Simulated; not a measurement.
What does this script print? It uses the program's Python interface.

Script `ch5closn.py`:
```python
"""Energy of CH5ClOSn against one bond angle."""

import logging
import sys

import dft
from ase import Atoms

logging.basicConfig(stream=sys.stdout, format="%(name)s: %(message)s")
log = logging.getLogger("run")
log.setLevel(logging.INFO)


def main() -> None:
    atoms = Atoms(["C", "O", "Sn", "Cl", "H", "H", "H", "H", "H"], positions=[
        (0.6936, 1.062, -0.597),
        (0.8679, -0.2767, -0.6834),
        (-0.4542, -1.1534, 0.5377),
        (-2.5264, -0.9489, -0.324),
        (0.8278, 1.4754, 0.4042),
        (1.3554, 1.6368, -1.2895),
        (-0.3593, 1.3588, -0.937),
        (0.0297, -2.8315, 0.7069),
        (-0.3459, -0.3688, 2.1649),
    ])

    # relax first, so that the scan starts from a minimum
    first = (
        dft.Crystal.molecule_from_ase(atoms).calculation()
        .basis(gaussian="def2-SVP")
        .functional("pbe0")
        .relax(force_tolerance=0.02, max_steps=80)  # relax until the tolerances are met
    )
    atoms.positions = first.run().report["positions_ang"]

    rows = []
    for angle in [85, 95, 105, 115, 125, 140, 160]:
        bent = atoms.copy()
        bent.set_angle(0, 1, 2, angle, indices=[2, 3, 7, 8])
        base = dft.Crystal.molecule_from_ase(bent).calculation()
        base = base.basis(gaussian="def2-SVP")
        base = base.correlation("MP2")
        rows.append((angle, base.run().report["free_energy_ev"]))
    floor = min(e for _, e in rows)
    for angle, e in rows:
        log.info(f"angle C0-O1-Sn2 = {angle:3d} deg   {1000 * (e - floor):9.1f} meV")


if __name__ == "__main__":
    main()
```

```console
$ python ch5closn.py
run: angle C0-O1-Sn2 =  85 deg      1254.2 meV
run: angle C0-O1-Sn2 =  95 deg       500.5 meV
run: angle C0-O1-Sn2 = 105 deg       150.5 meV
run: angle C0-O1-Sn2 = 115 deg        14.4 meV
run: angle C0-O1-Sn2 = 125 deg         0.0 meV
run: angle C0-O1-Sn2 = 140 deg       105.0 meV
run: angle C0-O1-Sn2 = 160 deg       325.1 meV
```

What to keep in mind:
- The scan is rigid, and the energies are electronic, in a modest basis. The zero is the lowest point of the grid, which needn't be the minimum.
- def2 sets replace the cores of elements past krypton by effective core potentials.
- The start is relaxed with a density functional and scanned with the wavefunction method, so it isn't exactly that method's minimum.
- Hardware and time: 42 s on 1 thread of Intel(R) Xeon(R) 6975P-C (Granite Rapids) (shared host), peak memory 0.29 GiB.

(A comment or docstring line of the script was reworded after the run, the code is as it ran; lines on the test bed's own set-up are left out of the output.)
